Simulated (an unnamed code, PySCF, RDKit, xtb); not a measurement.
# CHLi2N: a search for the lowest isomer, part 2 of 2

Only the formula CHLi2N is given. Aim: find the structure of lowest free energy at 298.15 K, then its properties.

xtb, the unnamed code and PySCF; isolated molecules.

### Step 11. c086 at CCSD(T)/def2-TZVPP

The input, input.yaml:

```yaml
crystal:
  periodic: [false, false, false]
  atoms:
    - {symbol: C, position_ang: [0.794383, -0.174647, -0.988602]}
    - {symbol: Li, position_ang: [-0.194188, 0.937225, 1.604030]}
    - {symbol: Li, position_ang: [-0.906942, -0.920357, 0.079417]}
    - {symbol: N, position_ang: [0.725762, 0.512303, -0.030967]}
    - {symbol: H, position_ang: [-1.483435, -0.258955, 1.608721]}
basis:
  gaussian: {orbitals: def2-TZVPP}
correlation: {method: ccsd_t, frozen_orbitals: {Li: 0, "N": 1, C: 1, H: 0}}
```

Started as:

```console
$ dft run input.yaml --threads 1 --pin off --max-ram 2610MiB --events-out events.jsonl --progress --plain --runs-dir runs
```

Log, cut to the lines that bear on the results:

```text
Warning: RAYON_NUM_THREADS=1 ignored (pool sized by the plan → 1); use --threads N
Functional definition: HF
  name "HF"
[...]
758 factors; integrals over basis functions are off by at most 1.0e-3 eV
[...]
mean field -2935.68245588 eV, -107.8843403766 hartree, gradient 1.7e-6 eV, S^2 0.000000; 0 other end points of the search recorded, 0 dependent functions left out
2 core orbitals not correlated: weight in the atoms' cores, before any rotation towards them, 1.000 or more for the frozen orbitals, at most 0.000 for the correlated occupied ones
reference -2935.68245588 eV, -107.8843403766 hartree; 8, 8 occupied and 104, 104 virtual orbitals, 758 factors
second order -11.75806252 eV of doubles, -0.00000000 eV of singles
cycle   1  -11.81474363 eV  change   -5.7e-2 eV  update   9.1e-2
[...]
cycle  10  -12.28337117 eV  change    1.4e-5 eV  update   9.3e-6
perturbative correction -0.51942536 eV, -0.0190885299 hartree
Total energy: -2948.48525241 eV, -108.3548344711 hartree
```

It took 4.5 s on 1 thread of Intel Xeon 6975P-C (Granite Rapids), shared host; peak memory 0.56 GiB.

### Step 12. The ranking

Energies in kcal/mol from c872; G adds the thermal terms to the CCSD(T)/def2-TZVPP energy.

| label | SMILES | spin | B3LYP/6-31G* | HF/def2-TZVPP | MP2/def2-TZVPP | CCSD(T)/def2-TZVPP | G | share at equilibrium | T1 |
| --- | --- | --- | --- | --- | --- | --- | --- | --- | --- |
| c872 | [H]1[Li][C][N][Li]1 ‡ | singlet | 0.0 | 0.0 | 0.0 | 0.0 | 0.0 | 56.8 % | 0.013 |
| c086 | [H]1[Li][N]2[C][Li]12 ‡ | singlet | 0.9 | -0.7 | 1.0 | 0.5 | 0.2 | 43.2 % | 0.013 |
| c738a | [Li][C][N][LiH] ‡ | singlet | 25.2 | 24.7 | 26.4 | 26.3 | 25.2 | < 0.1 % | 0.013 |

‡ marks the bonded skeleton alone, with all bonds drawn single: no Lewis structure was assigned that passes a check against the bond lengths.

Lowest found: c872, `[H]1[Li][C][N][Li]1` ‡, a singlet of point group Cs. Bond lengths: C1–Li2 2.057 Å, C1–N4 1.177 Å, Li3–N4 1.971 Å, Li2–H5 1.758 Å, Li3–H5 1.771 Å. Angles: Li2–C1–N4 132.2°, C1–N4–Li3 90.8°, Li2–H5–Li3 96.0°, C1–Li2–H5 99.8°, N4–Li3–H5 121.3°. H5 bridges Li2 and Li3 (1.758 and 1.771 Å).

```xyz
5

C     0.0906    1.3432   -0.4376
Li    1.2615   -0.1258   -1.2750
Li   -1.0557   -0.6421   -0.1624
N    -0.9577    1.3090    0.0973
H     0.2449   -1.5282   -0.9739
```

‡ marks the bonded skeleton alone, with all bonds drawn single: no Lewis structure was assigned that passes a check against the bond lengths.

### Step 13. Density, orbitals and dipole (PBE0/def2-TZVPD)

The input, input.yaml:

```yaml
basis:
  gaussian:
    orbitals: def2-TZVPD
crystal:
  periodic: [false, false, false]
  atoms:
    - {symbol: C, position_ang: [0.090554, 1.343238, -0.437612]}
    - {symbol: Li, position_ang: [1.261544, -0.125777, -1.275037]}
    - {symbol: Li, position_ang: [-1.055697, -0.642111, -0.162403]}
    - {symbol: "N", position_ang: [-0.957652, 1.308994, 0.097336]}
    - {symbol: H, position_ang: [0.244901, -1.528164, -0.973854]}
hamiltonian:
  xc: {name: PBE0}
output: {forces: true, orbitals: {seedname: orbitals}}
```

Started as:

```console
$ dft run input.yaml --threads 1 --pin off --max-ram 2610MiB --events-out events.jsonl --progress --plain --runs-dir runs
```

Log, cut to the lines that bear on the results:

```text
Warning: RAYON_NUM_THREADS=1 ignored (pool sized by the plan → 1); use --threads N
Functional definition: PBE0
  name "PBE0"
[...]
734 factors; their error is unknown
[...]
mean field -2950.14235054 eV, -108.4157317040 hartree, gradient 7.8e-5 eV, S^2 0.000000; 0 other end points of the search recorded, 0 dependent functions left out
[...]
reference -2950.14239921 eV, -108.4157334926 hartree; 10, 10 occupied and 107, 107 virtual orbitals, 734 factors
Total energy: -2950.14239921 eV, -108.4157334926 hartree
Atom 0 at     0.090554     1.343238    -0.437612 Å, force    -1.096885    -0.175819     0.537476 eV/Å
Atom 1 at     1.261544    -0.125777    -1.275037 Å, force    -0.130240    -0.032865     0.061972 eV/Å
Atom 2 at    -1.055697    -0.642111    -0.162403 Å, force     0.140516     0.031883    -0.067353 eV/Å
Atom 3 at    -0.957652     1.308994     0.097336 Å, force     1.101869     0.028128    -0.563565 eV/Å
Atom 4 at     0.244901    -1.528164    -0.973854 Å, force    -0.015260     0.148673     0.031470 eV/Å
Dipole moment:     0.282132    -0.412285    -0.211068 e Å
```

It took 1.5 s on 1 thread of Intel Xeon 6975P-C (Granite Rapids), shared host.

### Step 14. Frequencies after a tight-binding relaxation (GFN2-xTB)

The input, start.xyz:

```xyz
5
c872
C      0.090554     1.343238    -0.437612
Li     1.261544    -0.125777    -1.275037
Li    -1.055697    -0.642111    -0.162403
N     -0.957652     1.308994     0.097336
H      0.244901    -1.528164    -0.973854
```

Started as:

```console
$ xtb start.xyz --gfn 2 --ohess tight
```

Log, cut to the lines that bear on the results:

```text
* xtb version 6.7.1
[...]
          :  # basis functions                  17          :
[...]
          :  # electrons                        12          :
[...]
          :  Hamiltonian                  GFN2-xTB          :
[...]
          :  net charge                          0          :
          :  unpaired electrons                  0          :
[...]
   *** convergence criteria satisfied after 13 iterations ***
[...]
   *** GEOMETRY OPTIMIZATION CONVERGED AFTER 11 ITERATIONS ***
[...]
   *** convergence criteria satisfied after 3 iterations ***
[...]
         ::                     SUMMARY                     ::
         :::::::::::::::::::::::::::::::::::::::::::::::::::::
         :: total energy              -6.104140864347 Eh    ::
         :: gradient norm              0.000099991894 Eh/a0 ::
         :: HOMO-LUMO gap              4.323716412605 eV    ::
         ::.................................................::
         :: SCC energy                -6.210357155237 Eh    ::
         :: -> isotropic ES            0.041063742081 Eh    ::
         :: -> anisotropic ES          0.013873978606 Eh    ::
         :: -> anisotropic XC          0.008839818678 Eh    ::
         :: -> dispersion             -0.002195173606 Eh    ::
         :: repulsion energy           0.106216290890 Eh    ::
         :: add. restraining           0.000000000000 Eh    ::
         :: total charge               0.000000000000 e     ::
         :::::::::::::::::::::::::::::::::::::::::::::::::::::
[...]
         6        2.0000           -0.3526402              -9.5958 (HOMO)
         7                         -0.1937465              -5.2721 (LUMO)
[...]
     #   Z          covCN         q      C6AA      α(0)
     1   6 C        2.319    -0.150    33.463     9.398
     2   3 Li       2.607     0.390    34.791    17.781
     3   3 Li       3.120     0.424     6.278     4.601
     4   7 N        1.696    -0.290    28.224     7.852
     5   1 H        1.594    -0.373    40.261     9.906
[...]
          | TOTAL ENERGY               -6.104140864348 Eh   |
          | TOTAL ENTHALPY             -6.084169480321 Eh   |
          | TOTAL FREE ENERGY          -6.117396631240 Eh   |
          | GRADIENT NORM               0.000100126157 Eh/α |
[...]
```

### Step 15. Electronic excitations (TD-CAM-B3LYP/def2-SVPD)

An in-house driver calls PySCF's response routines at TD-CAM-B3LYP/def2-SVPD; it has no typed input.

Log:

```text
coarse grid: 4920 points
cycle   1  E = -108.3574041338  dE = -7.550e-02  |g| = 3.187e-01  |ddm| = 2.169e+00
cycle   2  E = -108.3436692158  dE =  1.373e-02  |g| = 4.569e-01  |ddm| = 7.735e-01
cycle   3  E = -108.3879653890  dE = -4.430e-02  |g| = 6.982e-02  |ddm| = 3.929e-01
cycle   4  E = -108.3892020788  dE = -1.237e-03  |g| = 1.599e-02  |ddm| = 7.623e-02
cycle   5  E = -108.3892871711  dE = -8.509e-05  |g| = 2.106e-03  |ddm| = 2.476e-02
cycle   6  E = -108.3892905148  dE = -3.344e-06  |g| = 5.244e-04  |ddm| = 5.681e-03
final grid: 49272 points
cycle   7  E = -108.3913553511  dE = -4.692e-05  |g| = 3.717e-03  |ddm| = 2.494e-02
cycle   8  E = -108.3913549513  dE =  3.998e-07  |g| = 4.237e-03  |ddm| = 6.793e-03
cycle   9  E = -108.3913584268  dE = -3.475e-06  |g| = 1.301e-03  |ddm| = 3.852e-03
cycle  10  E = -108.3913588066  dE = -3.799e-07  |g| = 1.275e-04  |ddm| = 1.111e-03
cycle  11  E = -108.3913588162  dE = -9.597e-09  |g| = 3.863e-05  |ddm| = 2.978e-04
cycle  12  E = -108.3913588169  dE = -7.372e-10  |g| = 1.040e-05  |ddm| = 6.981e-05
converged SCF energy = -108.3913588169

Static polarisability (au): isotropic 38.674, principal 33.313 38.114 44.596

Singlet excitations
state   eV       nm        f      main configurations
  1   5.3025    233.8   0.07309   H->L 0.89
  2   5.6149    220.8   0.06249   H->L+1 0.86
  3   5.6398    219.8   0.10028   H->L+2 0.94
  4   6.6989    185.1   0.02544   H->L+3 0.91
  5   7.1486    173.4   0.12150   H->L+4 0.64, H->L+6 0.15
  6   7.1590    173.2   0.00962   H-1->L+2 0.38, H-1->L+9 0.13, H-2->L+1 0.11
  7   7.2226    171.7   0.06167   H-1->L 0.49, H->L+4 0.12, H-1->L+1 0.12
  8   7.3187    169.4   0.03506   H-1->L+2 0.32, H-2->L+1 0.18, H-2->L+8 0.16

Triplet excitations (Tamm-Dancoff, eV): 5.0009 5.1768 5.2540
```

The roots found:

| excited state | energy (eV) | strength |
| --- | --- | --- |
| 1 | 5.303 | 0.0731 |
| 2 | 5.615 | 0.0625 |
| 3 | 5.640 | 0.1003 |
| 4 | 6.699 | 0.0254 |
| 5 | 7.149 | 0.1215 |
| 6 | 7.159 | 0.0096 |
| 7 | 7.223 | 0.0617 |
| 8 | 7.319 | 0.0351 |

### Step 16. NMR shieldings (GIAO PBE0/pcSseg-1)

An in-house driver calls PySCF's response routines at GIAO PBE0/pcSseg-1; it has no typed input.

Log:

```text
coarse grid: 4920 points
cycle   1  E = -108.3336863983  dE = -1.921e-02  |g| = 3.191e-01  |ddm| = 1.707e+00
cycle   2  E = -108.3100525828  dE =  2.363e-02  |g| = 4.903e-01  |ddm| = 5.771e-01
cycle   3  E = -108.3600047239  dE = -4.995e-02  |g| = 1.408e-01  |ddm| = 3.251e-01
cycle   4  E = -108.3646701994  dE = -4.665e-03  |g| = 1.981e-02  |ddm| = 9.367e-02
cycle   5  E = -108.3647727473  dE = -1.025e-04  |g| = 3.021e-03  |ddm| = 1.860e-02
cycle   6  E = -108.3647760688  dE = -3.321e-06  |g| = 5.459e-04  |ddm| = 3.730e-03
final grid: 49272 points
cycle   7  E = -108.3629729054  dE = -6.747e-05  |g| = 5.905e-03  |ddm| = 2.202e-02
cycle   8  E = -108.3629674463  dE =  5.459e-06  |g| = 8.010e-03  |ddm| = 8.324e-03
cycle   9  E = -108.3629791634  dE = -1.172e-05  |g| = 2.963e-03  |ddm| = 5.353e-03
cycle  10  E = -108.3629811499  dE = -1.986e-06  |g| = 1.959e-04  |ddm| = 1.718e-03
cycle  11  E = -108.3629811603  dE = -1.041e-08  |g| = 5.469e-05  |ddm| = 2.028e-04
cycle  12  E = -108.3629811612  dE = -8.650e-10  |g| = 5.922e-06  |ddm| = 5.158e-05
converged SCF energy = -108.3629811612

GIAO shielding tensors (ppm)
atom      isotropic    diamagn.    paramagn.     s11        s22        s33       span
  0 C        3.295     262.465    -259.169   -137.188   -122.697    269.770    406.958
  1 Li      88.622     100.253     -11.631     83.927     87.440     94.499     10.571
  2 Li      88.757     101.822     -13.065     83.469     86.155     96.647     13.178
  3 N      -86.310     334.298    -420.608   -266.159   -266.023    273.253    539.412
  4 H       27.395      28.719      -1.324     25.847     26.834     29.504      3.658
```

Isotropic shieldings (absolute, not shifts):

| atoms | shielding (ppm) |
| --- | --- |
| C1 | 3.3 |
| Li2 | 88.6 |
| Li3 | 88.8 |
| N4 | -86.3 |
| H5 | 27.40 |

### Step 17. The cation at the same geometry (PBE0/def2-TZVPD)

The input, input.yaml:

```yaml
crystal:
  periodic: [false, false, false]
  atoms:
    - symbol: C
      position_ang: [0.090554, 1.343238, -0.437612]
    - symbol: Li
      position_ang: [1.261544, -0.125777, -1.275037]
    - symbol: Li
      position_ang: [-1.055697, -0.642111, -0.162403]
    - symbol: N
      position_ang: [-0.957652, 1.308994, 0.097336]
    - symbol: H
      position_ang: [0.244901, -1.528164, -0.973854]
basis:
  gaussian:
    orbitals: def2-TZVPD
magnetization:
  spin_polarized: true
  initial_magnetization: 1
total_charge: 1
hamiltonian:
  xc: {name: PBE0}
```

Started as:

```console
$ dft run input.yaml --threads 1 --pin off --max-ram 2610MiB --events-out events.jsonl --progress --plain --runs-dir runs
```

Log:

```text
Warning: RAYON_NUM_THREADS=1 ignored (pool sized by the plan → 1); use --threads N
[... 2 set-up lines as earlier in the session ...]
  parameter a = 0.25
  parameter kappa = 0.804
  parameter beta = 0.06672455060314922
  exchange = (1 - a)*pbe_x(kappa = kappa, mu = beta*pi^2/3) + a*exact_x
  correlation = pbe_c(beta = beta)
734 factors; their error is unknown
mean field evaluation 1: about -2919.6262 eV, gradient 6.5e1 eV
mean field evaluation 2: about -2741.0135 eV, gradient 1.3e2 eV
mean field evaluation 4: about -2940.2698 eV, gradient 1.0e1 eV
mean field evaluation 8: about -2940.7549 eV, gradient 3.0e-1 eV
mean field evaluation 16: about -2940.7676 eV, gradient 4.3e-3 eV
mean field evaluation 32: about -2939.6080 eV, gradient 1.1e1 eV
mean field -2940.76763684 eV, -108.0712173299 hartree, gradient 7.7e-6 eV, S^2 0.753722; 2 other end points of the search recorded, 0 dependent functions left out
reference -2940.76767398 eV, -108.0712186948 hartree; 10, 9 occupied and 107, 108 virtual orbitals, 734 factors
Total energy: -2940.76767398 eV, -108.0712186948 hartree
```

Wall time 3.6 s (1 thread of Intel Xeon 6975P-C (Granite Rapids), shared host).

Difference from the parent: 9.37 eV.

### Step 18. The anion at the same geometry (PBE0/def2-TZVPD)

The input, input.yaml:

```yaml
crystal:
  periodic: [false, false, false]
  atoms:
    - symbol: C
      position_ang: [0.090554, 1.343238, -0.437612]
    - symbol: Li
      position_ang: [1.261544, -0.125777, -1.275037]
    - symbol: Li
      position_ang: [-1.055697, -0.642111, -0.162403]
    - symbol: "N"
      position_ang: [-0.957652, 1.308994, 0.097336]
    - symbol: H
      position_ang: [0.244901, -1.528164, -0.973854]
basis:
  gaussian: {orbitals: def2-TZVPD}
total_charge: -1
scf: {lower_state_search: "off"}
magnetization: {spin_polarized: true, initial_magnetization: 1}
hamiltonian: {xc: {name: PBE0}}
```

Started as:

```console
$ dft run input.yaml --threads 1 --pin off --max-ram 2610MiB --events-out events.jsonl --progress --plain --runs-dir runs
```

Log, cut to the lines that bear on the results:

```text
Warning: RAYON_NUM_THREADS=1 ignored (pool sized by the plan → 1); use --threads N
[... 2 set-up lines as earlier in the session ...]
[...]
734 factors; their error is unknown
[...]
mean field -2950.09035363 eV, -108.4138208528 hartree, gradient 6.3e-6 eV, S^2 0.750408; 0 other end points of the search recorded, 0 dependent functions left out
reference -2950.09038806 eV, -108.4138221183 hartree; 11, 10 occupied and 106, 107 virtual orbitals, 734 factors
Total energy: -2950.09038806 eV, -108.4138221183 hartree
Checks for a lower state left out: stability, starts, cluster_reference, orbital_swaps, neighbouring_geometries, increment
```

Run time: 1.7 s. Hardware: 1 thread of Intel Xeon 6975P-C (Granite Rapids), shared host.

Parent less the species with the added electron: -0.05 eV. The extra electron isn't bound at this geometry, so the number measures the basis, not the molecule.

### Step 19. The triplet at the same geometry (PBE0/def2-TZVPD)

The input, input.yaml:

```yaml
crystal:
  periodic: [false, false, false]
  atoms:
    - {symbol: C, position_ang: [0.090554, 1.343238, -0.437612]}
    - {symbol: Li, position_ang: [1.261544, -0.125777, -1.275037]}
    - {symbol: Li, position_ang: [-1.055697, -0.642111, -0.162403]}
    - {symbol: N, position_ang: [-0.957652, 1.308994, 0.097336]}
    - {symbol: H, position_ang: [0.244901, -1.528164, -0.973854]}
basis:
  gaussian: {orbitals: def2-TZVPD}
magnetization: {spin_polarized: true, initial_magnetization: 2}
hamiltonian: {xc: {name: PBE0}}
```

Started as:

```console
$ dft run input.yaml --threads 1 --pin off --max-ram 2610MiB --events-out events.jsonl --progress --plain --runs-dir runs
```

Log, cut to the lines that bear on the results:

```text
Warning: RAYON_NUM_THREADS=1 ignored (pool sized by the plan → 1); use --threads N
[... 7 set-up lines as earlier in the session ...]
734 factors; their error is unknown
mean field evaluation 1: about -2931.7037 eV, gradient 4.6e1 eV
mean field evaluation 2: about -2737.1701 eV, gradient 1.3e2 eV
mean field evaluation 4: about -2935.7089 eV, gradient 3.4e1 eV
mean field evaluation 8: about -2945.1220 eV, gradient 9.8e-1 eV
mean field evaluation 16: about -2945.1389 eV, gradient 3.9e-3 eV
mean field evaluation 32: about -2945.0388 eV, gradient 1.4e0 eV
mean field -2945.13892279 eV, -108.2318591258 hartree, gradient 6.1e-6 eV, S^2 2.001022; 6 other end points of the search recorded, 0 dependent functions left out
reference -2945.13896772 eV, -108.2318607768 hartree; 11, 9 occupied and 106, 108 virtual orbitals, 734 factors
Total energy: -2945.13896772 eV, -108.2318607768 hartree
```

Run time: 11 s. Hardware: 1 thread of Intel Xeon 6975P-C (Granite Rapids), shared host.

It lies 5.00 eV above the singlet.

### Step 20. Stability of the closed-shell solution (PBE0/def2-SVP)

The input, input.py:

```python
from pyscf import gto, dft

mol = gto.Mole()
mol.atom = [
    ('C', (0.090554, 1.343238, -0.437612)),
    ('Li', (1.261544, -0.125777, -1.275037)),
    ('Li', (-1.055697, -0.642111, -0.162403)),
    ('N', (-0.957652, 1.308994, 0.097336)),
    ('H', (0.244901, -1.528164, -0.973854)),
]
mol.basis = 'def2-svp'
mol.verbose = 3
mol.charge = 0
mol.max_memory = 1860
mol.build()

calc0 = dft.RKS(mol, xc='pbe0')
calc0 = calc0.density_fit(auxbasis='def2-universal-jkfit')
calc0.max_cycle = 100
calc0.grids.level = 3
calc0.kernel()
if not calc0.converged:
    calc0 = calc0.newton().run(calc0.mo_coeff, calc0.mo_occ)

energy = calc0.e_tot
print('E(%s) = %.9f' % ('PBE0', energy))
mo_i, mo_e, stable_i, stable_e = calc0.stability(internal=True, external=True, return_status=True)
print('stable: internal', stable_i, 'external', stable_e)
```

Started as:

```console
$ OMP_NUM_THREADS=1 python input.py
```

Log:

```text
converged SCF energy = -108.295883997646
E(PBE0) = -108.295883998
<class 'pyscf.df.df_jk.DFRKS'> wavefunction is stable in the internal stability analysis
<class 'pyscf.df.df_jk.DFRKS'> wavefunction is stable in the real -> complex stability analysis
<class 'pyscf.df.df_jk.DFRKS'> wavefunction is stable in the RHF/RKS -> UHF/UKS stability analysis
stable: internal True external True
```

### Step 21. Outcome

The summary covers parts 1 to 2.

| quantity | value |
| --- | --- |
| lowest structure found | hydrogen-bridged, singlet, Cs |
| next finalist | [H]1[Li][N]2[C][Li]12 ‡, singlet, 0.2 kcal/mol higher in G |
| share at equilibrium, among the finalists | 56.8 % |
| funnel | 21 starts, 9 minima at GFN2-xTB, 7 screening runs, 2 rescued, 3 relaxed, 3 ranked |
| harmonic wavenumbers, lowest and highest (B3LYP/6-31G*) | 184 and 2173 cm⁻¹ |
| rotational constants, same geometry | 0.6419, 0.3781, 0.2379 cm⁻¹ |
| dipole moment (PBE0/def2-TZVPD) | 2.60 D |
| HOMO energy (PBE0/def2-TZVPD) | -6.78 eV |
| LUMO energy (PBE0/def2-TZVPD) | -0.52 eV |
| HOMO–LUMO gap (PBE0/def2-TZVPD) | 6.26 eV |
| lowest excitation (TD-CAM-B3LYP/def2-SVPD) | 5.30 eV (f = 0.073) |
| strongest of the states computed, same level | 7.15 eV (f = 0.121) |
| lowest triplet excitation, same level, Tamm-Dancoff | 5.00 eV |
| vertical ionisation energy | 9.37 eV |
| vertical electron affinity | -0.05 eV (unbound: the value depends on the basis) |
| vertical triplet less singlet | +5.00 eV |

In words: The search ends on a hydrogen-bridged structure, in which H5 bridges Li2 and Li3 (1.758 and 1.771 Å). It came from a random start; the drawn patterns missed it. The next finalist is drawn with the same bonds, or is the same ion pair with the metal elsewhere. At 0.2 kcal/mol the two aren't resolved. B3LYP/6-31G* and MP2/def2-TZVPP already put its bonding pattern lowest among the structures in one piece; HF/def2-TZVPP favours the singlet [H]1[Li][N]2[C][Li]12 ‡. Lowest found is not proven lowest: the search is finite, and each finalist counts with one conformer. Bonds to the alkali or alkaline-earth atom are largely ionic, and its place along soft bends is ill-defined.

‡ marks the bonded skeleton alone, with all bonds drawn single: no Lewis structure was assigned that passes a check against the bond lengths.
